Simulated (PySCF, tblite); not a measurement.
**C₅H₇BN₂S: geometry, infrared bands and NMR shifts**

Wanted: the infrared bands and NMR shifts of C₅H₇BN₂S (`CC#CB(N)SCC#N`), by calculation.

Programs: tblite 0.8.0 and PySCF 2.14.0, with density-fitted response routines of our own. Each step states its level of theory. These are calculated values for one molecule in the gas phase, unless marked as measured. Atoms are numbered from 0 throughout.

### Step 1. The starting structure

16 atoms, charge 0, multiplicity 1; geometry from: force field or distance geometry start.

Bonds of the start (Å): C0–C1 1.47, C1–C2 1.20, C2–B3 1.56, B3–N4 1.53, B3–S5 1.87, S5–C6 1.78, C6–C7 1.47, C7–N8 1.17, C0–H9 1.10, C0–H10 1.13, C0–H11 1.10, N4–H12 1.04, N4–H13 1.03, C6–H14 1.13, C6–H15 1.12.

### Step 2. Geometry optimisation with GFN2-xTB

The job: settings as JSON, then the geometry in Å.

```
{"job": {"kind": "relax", "xc": "GFN2-xTB", "basis": "xTB"}, "charge": 0, "multiplicity": 1}
C     -2.790400    -1.593900    -0.071200
C     -1.725200    -0.593900    -0.234800
C     -0.825100     0.193700    -0.354400
B      0.310400     1.245900    -0.557400
N     -0.150500     2.546400    -1.219700
S      1.675800     1.405800     0.716300
C      2.330200    -0.115300     1.356000
C      3.027100    -0.828400     0.279500
N      3.584400    -1.405800    -0.573000
H     -3.528100    -1.573400    -0.888800
H     -3.400900    -1.373700     0.850100
H     -2.349100    -2.585800     0.084600
H     -1.183200     2.635800    -1.226700
H      0.337700     2.654200    -2.125700
H      3.130100     0.154400     2.107500
H      1.549200    -0.757200     1.846400
```

Launch:

```bash
$ OMP_NUM_THREADS=1 python probes_run.py task.json out
```

One launch serves the whole session: the jobs run in the order shown.

Log:

```text
step      E/eV     max force
  0    -666.35525    3.351
  1    -666.43600    9.568
  2    -666.85306    2.704
  3    -666.80566    6.888
  4    -666.99304    0.767
  5    -667.03575    0.561
  6    -667.11335    0.766
  7    -667.14456    0.705
  8    -667.23606    0.944
  9    -667.31702    1.364
 10    -667.40230    1.158
 11    -667.47538    0.583
 12    -667.52134    0.765
 13    -667.54526    1.233
 14    -667.57899    0.457
 15    -667.59959    0.298
 16    -667.61926    0.513
 17    -667.64097    0.524
 18    -667.66185    0.403
 19    -667.67667    0.277
 20    -667.68573    0.240
 21    -667.69260    0.250
 22    -667.69737    0.163
 23    -667.70060    0.145
 24    -667.70281    0.139
 25    -667.70510    0.125
 26    -667.70740    0.122
 27    -667.70975    0.145
 28    -667.71262    0.160
 29    -667.71607    0.181
 30    -667.71990    0.160
 31    -667.72360    0.189
 32    -667.72671    0.174
 33    -667.72903    0.104
 34    -667.73068    0.080
 35    -667.73211    0.112
 36    -667.73404    0.175
 37    -667.73704    0.212
 38    -667.74079    0.183
 39    -667.74404    0.123
 40    -667.74653    0.113
 41    -667.74861    0.118
 42    -667.75074    0.119
 43    -667.75310    0.160
 44    -667.75545    0.128
 45    -667.75699    0.125
 46    -667.75877    0.128
 47    -667.76112    0.138
 48    -667.76378    0.183
 49    -667.76625    0.153
 50    -667.76840    0.144
 51    -667.77016    0.123
 52    -667.77174    0.107
 53    -667.77343    0.156
 54    -667.77511    0.170
 55    -667.77664    0.164
 56    -667.77821    0.112
 57    -667.78003    0.104
 58    -667.78238    0.196
 59    -667.78487    0.181
 60    -667.78686    0.200
 61    -667.78851    0.121
 62    -667.79037    0.108
 63    -667.79244    0.226
 64    -667.79565    0.294
 65    -667.79848    0.249
 66    -667.80015    0.097
 67    -667.80121    0.088
 68    -667.80214    0.119
 69    -667.80310    0.119
 70    -667.80396    0.151
 71    -667.80458    0.064
 72    -667.80498    0.044
 73    -667.80523    0.049
 74    -667.80547    0.045
 75    -667.80571    0.055
 76    -667.80596    0.060
 77    -667.80618    0.046
 78    -667.80635    0.048
 79    -667.80651    0.038
 80    -667.80671    0.044
 81    -667.80695    0.047
 82    -667.80717    0.046
 83    -667.80735    0.031
 84    -667.80751    0.035
 85    -667.80770    0.043
 86    -667.80791    0.047
 87    -667.80811    0.038
 88    -667.80833    0.050
 89    -667.80869    0.079
 90    -667.80940    0.141
 91    -667.81073    0.204
 92    -667.81250    0.218
 93    -667.81423    0.148
 94    -667.81536    0.215
 95    -667.81576    0.184
 96    -667.81662    0.084
 97    -667.81729    0.159
 98    -667.81808    0.166
 99    -667.81893    0.111
100    -667.81985    0.082
101    -667.82076    0.062
102    -667.82175    0.096
103    -667.82203    0.229
104    -667.82271    0.246
105    -667.82423    0.305
106    -667.82453    0.359
107    -667.82594    0.117
108    -667.82731    0.134
109    -667.82882    0.153
110    -667.83025    0.218
111    -667.83178    0.093
112    -667.83115    0.608
113    -667.83334    0.089
114    -667.83396    0.073
115    -667.83464    0.079
116    -667.83604    0.204
117    -667.83741    0.102
118    -667.83882    0.046
119    -667.83906    0.041
120    -667.83923    0.027
121    -667.83931    0.021
122    -667.83936    0.017
123    -667.83940    0.012
124    -667.83943    0.014
125    -667.83944    0.007
```

Along the way: (not every step is listed) (the energy doesn't fall at every step)

```tsv
step	energy from step 0 (eV)	largest force (eV/Å)
0	0.0000	3.3514
1	-0.0808	9.5683
2	-0.4978	2.7043
3	-0.4504	6.8878
4	-0.6378	0.7666
5	-0.6805	0.5610
6	-0.7581	0.7664
7	-0.7893	0.7053
8	-0.8808	0.9436
19	-1.3214	0.2765
30	-1.3647	0.1598
41	-1.3934	0.1184
52	-1.4165	0.1075
63	-1.4372	0.2256
74	-1.4502	0.0453
85	-1.4524	0.0426
96	-1.4614	0.0844
107	-1.4707	0.1170
118	-1.4836	0.0465
120	-1.4840	0.0269
121	-1.4841	0.0212
122	-1.4841	0.0166
123	-1.4841	0.0121
124	-1.4842	0.0139
125	-1.4842	0.0073
```

Distances of close pairs at the start and the end, largest changes first:

```tsv
bond	before (Å)	after (Å)	change (Å)
B3–N4	1.530	1.388	-0.143
S5–C6	1.775	1.845	+0.069
C2–B3	1.561	1.508	-0.053
B3–S5	1.874	1.830	-0.044
C6–H14	1.130	1.091	-0.039
C0–H10	1.127	1.090	-0.037
C6–C7	1.467	1.433	-0.035
C6–H15	1.124	1.091	-0.033
```

The final coordinates are the input of the step that follows.

### Step 3. Harmonic vibrations with GFN2-xTB

The job: settings as JSON, then the geometry in Å.

```
{"job": {"kind": "ir", "xc": "GFN2-xTB", "basis": "xTB"}, "charge": 0, "multiplicity": 1}
C     -2.128966    -1.803323     0.056001
C     -1.328645    -0.618674    -0.142289
C     -0.664086     0.372192    -0.321149
B      0.270872     1.540901    -0.507115
N     -0.035808     2.629763    -1.311265
S      1.881509     1.549997     0.361397
C      1.847957    -0.070831     1.241413
C      1.868669    -1.155417     0.305540
N      1.892532    -2.006402    -0.458388
H     -2.849559    -1.911134    -0.754281
H     -2.667210    -1.737443     1.001921
H     -1.480136    -2.679176     0.075290
H     -0.894783     2.706799    -1.827279
H      0.588189     3.405375    -1.454206
H      2.742727    -0.093608     1.865208
H      0.949140    -0.120075     1.857792
```

Log:

```text
mode    cm-1     km/mol
  1      34.4      1.52
  2      48.3      0.77
  3      57.2      2.93
  4      76.1      3.13
  5     131.9      1.20
  6     147.9      8.38
  7     192.3     11.34
  8     274.0      0.69
  9     284.4      0.23
 10     323.6      0.74
 11     362.6      2.34
 12     407.7      1.08
 13     453.5     11.14
 14     492.2      1.27
 15     520.5     16.90
 16     525.8     41.26
 17     567.6    176.92
 18     707.4      3.98
 19     739.8      9.78
 20     843.4     12.72
 21     964.9    169.86
 22     996.2      5.17
 23    1014.0      7.77
 24    1021.5      6.79
 25    1084.9      4.01
 26    1158.2     97.60
 27    1180.9      2.79
 28    1371.1    126.65
 29    1377.9     14.24
 30    1388.5     23.39
 31    1447.7      5.56
 32    1451.1      6.90
 33    1523.2    161.65
 34    2331.3    182.00
 35    2400.8    182.42
 36    2969.2      2.21
 37    2983.7      0.84
 38    2998.1     21.15
 39    3003.4     16.05
 40    3009.0     23.02
 41    3498.5     12.01
 42    3537.0      0.39
```

The strongest bands and the atoms that carry them (share of the mass-weighted mode):

```tsv
cm⁻¹	km/mol	atoms
526	41.3	H12 50 %, H13 19 %, B3 14 %, C2 11 %
568	176.9	H13 66 %, N4 18 %, H12 15 %
965	169.9	B3 29 %, H12 15 %, H13 15 %, C0 14 %
1158	97.6	B3 28 %, C2 21 %, C1 15 %, C0 13 %
1371	126.7	B3 41 %
1523	161.7	H13 38 %, H12 38 %, N4 19 %
2331	182.0	C1 52 %, C2 46 %
2401	182.4	C7 60 %, N8 39 %
```

### Step 4. NMR shieldings: PBE0/pcSseg-1

Same as in step 3 but for these lines:

```diff
@@ -1,2 +1,2 @@
-{"job": {"kind": "ir", "xc": "GFN2-xTB", "basis": "xTB"}, "charge": 0, "multiplicity": 1}
+{"job": {"kind": "nmr", "xc": "PBE0", "basis": "pcSseg-1"}, "charge": 0, "multiplicity": 1}
 C     -2.128966    -1.803323     0.056001
```

Level: GIAO PBE0/pcSseg-1 NMR shielding, non-relativistic, gas phase.

Log:

```text
coarse grid: 14608 points
cycle   1  E = -726.5695455460  dE =  1.248e+00  |g| = 5.961e-01  |ddm| = 4.048e+00
cycle   2  E = -726.4032333131  dE =  1.663e-01  |g| = 1.055e+00  |ddm| = 1.440e+00
cycle   3  E = -726.6492720376  dE = -2.460e-01  |g| = 2.119e-01  |ddm| = 9.119e-01
cycle   4  E = -726.6591373039  dE = -9.865e-03  |g| = 4.926e-02  |ddm| = 1.916e-01
cycle   5  E = -726.6594680391  dE = -3.307e-04  |g| = 2.917e-02  |ddm| = 5.365e-02
cycle   6  E = -726.6596593408  dE = -1.913e-04  |g| = 8.459e-03  |ddm| = 2.605e-02
cycle   7  E = -726.6596755169  dE = -1.618e-05  |g| = 2.909e-03  |ddm| = 8.035e-03
cycle   8  E = -726.6596774093  dE = -1.892e-06  |g| = 4.793e-04  |ddm| = 2.496e-03
final grid: 138584 points
cycle   9  E = -726.7109377744  dE = -3.661e-05  |g| = 9.345e-03  |ddm| = 4.379e-02
cycle  10  E = -726.7109259673  dE =  1.181e-05  |g| = 1.174e-02  |ddm| = 1.913e-02
cycle  11  E = -726.7109588868  dE = -3.292e-05  |g| = 1.089e-03  |ddm| = 1.080e-02
cycle  12  E = -726.7109591494  dE = -2.626e-07  |g| = 3.640e-04  |ddm| = 1.062e-03
cycle  13  E = -726.7109591714  dE = -2.205e-08  |g| = 2.036e-04  |ddm| = 4.157e-04
cycle  14  E = -726.7109591807  dE = -9.235e-09  |g| = 5.356e-05  |ddm| = 1.693e-04
cycle  15  E = -726.7109591814  dE = -7.155e-10  |g| = 1.568e-05  |ddm| = 6.640e-05
converged SCF energy = -726.7109591814

GIAO shielding tensors (ppm)
atom      isotropic    diamagn.    paramagn.     s11        s22        s33       span
  0 C      180.583     253.411     -72.828    172.484    173.449    195.817     23.333
  1 C       62.819     276.141    -213.323    -15.324    -11.293    215.073    230.397
  2 C      100.646     259.895    -159.249     12.817     16.546    272.575    259.758
  3 B       69.885     196.572    -126.687     37.502     61.843    110.309     72.807
  4 N      168.651     316.459    -147.808     80.631    211.246    214.075    133.444
  5 S      486.217    1058.052    -571.834    381.211    507.715    569.726    188.515
  6 C      167.740     252.129     -84.389    158.270    168.306    176.645     18.376
  7 C       63.321     263.624    -200.303    -57.063    -46.942    293.969    351.031
  8 N      -34.187     341.328    -375.515   -198.731   -183.959    280.129    478.860
  9 H       29.480      28.011       1.469     24.227     27.516     36.698     12.472
 10 H       29.573      29.042       0.531     24.817     27.579     36.324     11.508
 11 H       29.236      31.364      -2.128     23.944     28.702     35.064     11.120
 12 H       27.765      30.927      -3.162     22.110     25.072     36.112     14.002
 13 H       28.183      29.426      -1.243     22.337     26.466     35.745     13.409
 14 H       28.725      27.569       1.156     22.836     26.748     36.592     13.756
 15 H       28.239      32.333      -4.094     25.002     25.897     33.818      8.816
```

Wall time 36 s (1 thread of Arm Neoverse V1, shared host); peak memory 0.85 GiB.

Shifts follow as δ = σ(reference) − σ, with reference shieldings (ppm) from runs at the same level and on the same kind of geometry: ¹H TMS 31.72, ¹³C TMS 186.9, ¹⁵N NH3 267.7, ¹¹B BF3·OEt2 100.1, ³³S CS2 504. The references are single molecules in the gas phase, so shifts against H2O, NH3, PH3, H3PO4 or CFCl3 are not on the usual liquid scales and can be off by tens of ppm. Atoms listed in one row are averaged.

```tsv
atoms	environment	σ (ppm)	δ (ppm)	δ scaled to CDCl3
C1	alkyne carbon	62.8	124.1	119.2
C7	nitrile carbon	63.3	123.6	118.7
C2	alkyne carbon	100.6	86.3	82.3
C6	sp3 CH2 bonded to S, α to a nitrile	167.7	19.2	12.4
C0	propargylic methyl carbon	180.6	6.3	4.3
H12, H13	hydrogen on a nitrogen bonded to B	27.97	3.74	–
H14, H15	hydrogen on an sp3 CH2 bonded to S, α to a nitrile	28.48	3.23	3.16
H9, H10, H11	hydrogen on a propargylic methyl carbon	29.43	2.29	2.26
B3	boron bonded to C, N, S	69.9	30.2	–
N8	nitrile nitrogen	-34.2	301.9	–
N4	nitrogen bonded to B, 2 H	168.7	99.1	–
S5	sulfur bonded to C, B	486	18	–
```

The scaled column applies a straight-line fit of computed shieldings to shifts measured in CDCl3, with any fitted terms for Cl, Br or S neighbours (root-mean-square error 0.16 ppm for H, 1.9 ppm for C).

Charges from the same density, by scheme (e):

```tsv
atoms	Mulliken	IAO	Hirshfeld	ESP fit
C0	-0.17	-0.44	-0.09	-0.53
C1	-0.22	0.02	-0.01	0.33
C2	-0.26	-0.20	-0.15	-0.58
B3	0.46	0.10	0.12	0.71
N4	-0.44	-0.54	-0.24	-1.07
S5	-0.18	0.05	-0.04	-0.28
C6	-0.30	-0.36	-0.05	-0.32
C7	0.09	0.14	0.08	0.41
N8	-0.25	-0.25	-0.23	-0.47
```

Mayer bond orders: C0–C1 1.19, C1–C2 2.56, C2–B3 1.05, B3–N4 1.36, B3–S5 0.96, S5–C6 1.01, C6–C7 1.00, C7–N8 3.02.

### Step 5. What came out

```
                                                              quantity                              value
                             strongest single infrared mode (GFN2-xTB)              2401 cm⁻¹, 182 km/mol
                                          zero-point energy (GFN2-xTB)                      71.3 kcal/mol
                                ¹³C shifts against TMS (PBE0/pcSseg-1)  124.1, 123.6, 86.3, 19.2, 6.3 ppm
¹H shifts against TMS (PBE0/pcSseg-1, means over atoms taken as alike)               3.74, 3.23, 2.29 ppm
                           ¹¹B shifts against BF3·OEt2 (PBE0/pcSseg-1)                           30.2 ppm
                                ¹⁵N shifts against NH3 (PBE0/pcSseg-1)                    301.9, 99.1 ppm
                                ³³S shifts against CS2 (PBE0/pcSseg-1)                             18 ppm
```

In words: The optimisation took 125 steps and gained 1.484 eV; among the close pairs (by a distance rule), B3–N4 changed most, from 1.530 to 1.388 Å. No mode is imaginary among the 42: a minimum at this level. The strongest single mode, at 2401 cm⁻¹, moves mainly C7 and N8. GFN2-xTB is a fitted tight-binding method: band positions and strengths are rough. Its intensities can rank the bands wrongly. At PBE0/pcSseg-1: The largest span, 479 ppm, is at N8, where the paramagnetic term is -376 ppm.
